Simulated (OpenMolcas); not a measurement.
# Pd³⁺ with 4 ligands (ammonia): CASSCF and CASPT2 levels and susceptibility, part 2 of 2

Aim: the ligand-field states of Pd³⁺ in this surrounding, its lowest levels with spin-orbit coupling and its magnetic susceptibility.

OpenMolcas 26.06; ANO-RCC-VDZP, DKH2, active space 7 electrons in 5 orbitals (4d), orbitals: per spin and parity. Surroundings: 4 ligands (ammonia) in square coordination (Ci) at 2.16 Å. Ligand basis ANO-RCC-VDZP. Earlier steps stand in the parts before.

## Step 6: CASPT2: IPEA 0.25, imaginary shift 0.1 (closed shells correlated: 4s 4p of the metal, with ligand shells; the Frozen line counts the rest)

Input file a.inp:

```
>>> COPY JOB001 $Project.JobIph
&CASPT2
Multistate=10 1 2 3 4 5 6 7 8 9 10
NoMult
Frozen=10 8
IPEA=0.25
Imaginary=0.1
MaxIter=60
WThr=0.0 0.3 0.05
PrWF=0.5
NoMix
>>> COPY JOB002 $Project.JobIph
&CASPT2
Multistate=40 1 2 3 4 5 6 7 8 9 10 11 12 13 14 15 16 17 18 19 20 21 22
23 24 25 26 27 28 29 30 31 32 33 34 35 36 37 38 39 40
NoMult
Frozen=10 8
IPEA=0.25
Imaginary=0.1
MaxIter=60
WThr=0.0 0.3 0.05
PrWF=0.5
NoMix
```

The program printed:

```text
Orbital specifications:
      -----------------------

      Symmetry species                           1   2
                                                ag  au
      Frozen orbitals                           10   8
      Inactive orbitals                          9  11
      Active orbitals                            5   0
      Secondary orbitals                        55  61
      Deleted orbitals                           0   0
      Number of basis functions                 79  80
Type of calculation                        SS-CASPT2
      Fock operator                              state-specific
      IPEA shift                                 0.25
      Real shift                                 0.00
      Imaginary shift                            0.10
      The input orbitals will be transformed to quasi-canonical
Reference energy:       -5265.6901209801
      E2 (Non-variational):      -1.2320444265
      Shift correction:          -0.0013963024
      E2 (Variational):          -1.2334407288
      Total energy:           -5266.9235617089
      Residual norm:              0.0000005523
      Reference weight:           0.73813
      Contributions to the CASPT2 correlation energy
      Active & Virtual Only:         -0.1170434886
      One Inactive Excited:          -0.2610891791
      Two Inactive Excited:          -0.8539117587
Reference energy:       -5265.6833907905
      E2 (Non-variational):      -1.2265294093
      Shift correction:          -0.0012837929
      E2 (Variational):          -1.2278132022
      Total energy:           -5266.9112039926
      Residual norm:              0.0000004846
      Reference weight:           0.74123
      Contributions to the CASPT2 correlation energy
      Active & Virtual Only:         -0.1148497010
      One Inactive Excited:          -0.2613819421
      Two Inactive Excited:          -0.8502977661
::    CASPT2 Root  1     Total energy:  -5266.92356171
::    CASPT2 Root  2     Total energy:  -5266.91120399
::    CASPT2 Root  3     Total energy:  -5266.91025562
::    CASPT2 Root  4     Total energy:  -5266.88865817
::    CASPT2 Root  5     Total energy:  -5266.87574950
::    CASPT2 Root  6     Total energy:  -5266.87548489
::    CASPT2 Root  7     Total energy:  -5266.70604166
::    CASPT2 Root  8     Total energy:  -5266.70539343
::    CASPT2 Root  9     Total energy:  -5266.68904682
::    CASPT2 Root 10     Total energy:  -5266.66650142
Orbital specifications:
      -----------------------

      Symmetry species                           1   2
                                                ag  au
      Frozen orbitals                           10   8
      Inactive orbitals                          9  11
      Active orbitals                            5   0
      Secondary orbitals                        55  61
      Deleted orbitals                           0   0
      Number of basis functions                 79  80
Type of calculation                        SS-CASPT2
      Fock operator                              state-specific
      IPEA shift                                 0.25
      Real shift                                 0.00
      Imaginary shift                            0.10
      The input orbitals will be transformed to quasi-canonical
Reference energy:       -5265.7527083986
      E2 (Non-variational):      -1.3134383493
      Shift correction:          -0.0019009998
      E2 (Variational):          -1.3153393491
      Total energy:           -5267.0680477477
      Residual norm:              0.0000001337
      Reference weight:           0.71425
      Contributions to the CASPT2 correlation energy
      Active & Virtual Only:         -0.1377093562
      One Inactive Excited:          -0.2761378811
      Two Inactive Excited:          -0.8995911121
Reference energy:       -5265.7452920238
      E2 (Non-variational):      -1.2839864442
      Shift correction:          -0.0015081038
      E2 (Variational):          -1.2854945480
      Total energy:           -5267.0307865718
      Residual norm:              0.0000002963
      Reference weight:           0.72528
      Contributions to the CASPT2 correlation energy
      Active & Virtual Only:         -0.1300794192
      One Inactive Excited:          -0.2628496140
      Two Inactive Excited:          -0.8910574111
::    CASPT2 Root  1     Total energy:  -5267.06804775
::    CASPT2 Root  2     Total energy:  -5267.03078657
::    CASPT2 Root  3     Total energy:  -5267.03010708
::    CASPT2 Root  4     Total energy:  -5267.00874332
::    CASPT2 Root  5     Total energy:  -5266.89880354
::    CASPT2 Root  6     Total energy:  -5266.87998821
::    CASPT2 Root  7     Total energy:  -5266.87894457
::    CASPT2 Root  8     Total energy:  -5266.89056278
::    CASPT2 Root  9     Total energy:  -5266.88924528
::    CASPT2 Root 10     Total energy:  -5266.85964585
::    CASPT2 Root 11     Total energy:  -5266.85215290
::    CASPT2 Root 12     Total energy:  -5266.85873555
::    CASPT2 Root 13     Total energy:  -5266.82865109
::    CASPT2 Root 14     Total energy:  -5266.84504143
::    CASPT2 Root 15     Total energy:  -5266.84500462
::    CASPT2 Root 16     Total energy:  -5266.82548401
::    CASPT2 Root 17     Total energy:  -5266.82451624
::    CASPT2 Root 18     Total energy:  -5266.83768721
::    CASPT2 Root 19     Total energy:  -5266.83667202
::    CASPT2 Root 20     Total energy:  -5266.75619238
::    CASPT2 Root 21     Total energy:  -5266.68800877
::    CASPT2 Root 22     Total energy:  -5266.66115631
::    CASPT2 Root 23     Total energy:  -5266.66599910
::    CASPT2 Root 24     Total energy:  -5266.66505994
::    CASPT2 Root 25     Total energy:  -5266.64575281
::    CASPT2 Root 26     Total energy:  -5266.64472216
::    CASPT2 Root 27     Total energy:  -5266.63078432
::    CASPT2 Root 28     Total energy:  -5266.62465668
::    CASPT2 Root 29     Total energy:  -5266.62339430
::    CASPT2 Root 30     Total energy:  -5266.63102572
```

This run took 3.6 min in all on 1 thread of Arm Neoverse V1, shared host.

SS-CASPT2: lowest energy less the reference's lowest, -1.3153 hartree; reference weights 0.691 to 0.753.

Spin-free states:

| state | degeneracy | E (cm-1) |
| --- | --- | --- |
| doublet | 1 | 0 |
| doublet | 1 | 8178 |
| doublet | 1 | 8327 |
| doublet | 1 | 13016 |
| quartet | 1 | 31711 |
| quartet | 1 | 34423 |
| quartet | 1 | 34631 |
| doublet | 1 | 37145 |
| doublet | 1 | 38953 |
| doublet | 1 | 39243 |
| quartet | 1 | 39371 |
| doublet | 1 | 41274 |
| doublet | 1 | 41503 |
| quartet | 1 | 42205 |
| quartet | 1 | 42263 |
| doublet | 1 | 45739 |
| doublet | 1 | 45939 |
| doublet | 1 | 47383 |
| doublet | 1 | 48944 |
| doublet | 1 | 48952 |
| doublet | 1 | 50558 |
| doublet | 1 | 50781 |
| doublet | 1 | 52541 |
| doublet | 1 | 53237 |

With spin-orbit coupling:

```csv
E (cm-1),Degeneracy,2S+1,g
0,2,2,1.94 2.70 2.70
7490,2,2,0.56 0.79 3.84
9830,2,2,0.14 0.57 0.81
13640,2,2,1.39 1.39 1.61
31110,2,4,1.86 5.18 5.86
31470,2,4,0.14 0.77 5.36
34020,2,4,1.29 3.51 3.55
34350,2,4,2.60 2.79 4.83
35230,2,4,0.15 0.86 2.27
35500,2,4,1.13 1.63 3.14
37170,2,2,2.11 2.75 2.83
38360,2,2,1.81 2.47 2.61
39450,2,2,1.25 1.44 1.80
39740,2,4,0.10 0.13 5.12
40180,2,4,1.62 2.46 2.51
41620,2,2,0.38 0.83 1.49
42340,2,2,0.92 1.27 2.47
42770,2,4,0.17 2.44 2.99
42960,2,4,1.06 2.50 3.03
43000,2,4,0.08 0.99 2.33
43720,2,4,2.68 2.68 3.37
45800,2,2,0.07 0.29 0.56
46790,2,2,0.14 0.31 3.99
48370,2,2,0.90 0.96 1.07
```

Powder χT (cm³ K/mol): 0.57 at 2 K, 0.57 at 5 K, 0.57 at 10 K, 0.57 at 20 K, 0.58 at 50 K, 0.58 at 100 K, 0.59 at 150 K, 0.59 at 200 K, 0.60 at 250 K, 0.60 at 300 K.

## Step 7: The methods side by side

A. CASSCF
B. SS-CASPT2, IPEA 0.25, imaginary shift 0.1 (closed shells correlated: 4s 4p of the metal, with ligand shells; the Frozen line counts the rest)

| method | ground state | first state of that spin (cm-1) | first gap with spin-orbit (cm-1) | χT at 300 K |
| --- | --- | --- | --- | --- |
| A | doublet | doublet 1628 | 1582.7 | 0.90 |
| B | doublet | doublet 8178 | 7494.2 | 0.60 |

## Step 8: Summary of results

The summary covers parts 1 to 2.

```
                                            quantity                                                                                                                                          value
                                              method  SS-CASPT2, IPEA 0.25, imaginary shift 0.1 (closed shells correlated: 4s 4p of the metal, with ligand shells; the Frozen line counts the rest)
                              spin-free ground state                                                                                                            doublet, 1-fold in its orbital part
first state of the same spin within the active space                                                                                                                           doublet at 8180 cm⁻¹
                                        lowest level                                                                                                                   2-fold, g = 1.94, 2.70, 2.70
                                          next level                                                                                                                                    7494.2 cm⁻¹
                                         χT at 300 K                                                                                                                                 0.60 cm³ K/mol
                           effective moment at 300 K                                                                                                                                        2.20 μB
```

Cost by method:

| method | time of its own steps | time with the reference |
| --- | --- | --- |
| A. CASSCF | 37 s | 37 s |
| B. SS-CASPT2, IPEA 0.25, imaginary shift 0.1, +4s 4p | 3.6 min | 4.3 min |

Times are of one thread on a shared host.

The spin-free ground state (doublet) is 1-fold and has less than the highest spin computed. χT at 300 K is 0.60, against 0.38 cm³ K/mol for the spin alone, so orbital moment adds to it. With metal d orbitals alone active, the gaps between spin states are rough; where two lie within a few thousand cm-1, their order is open.
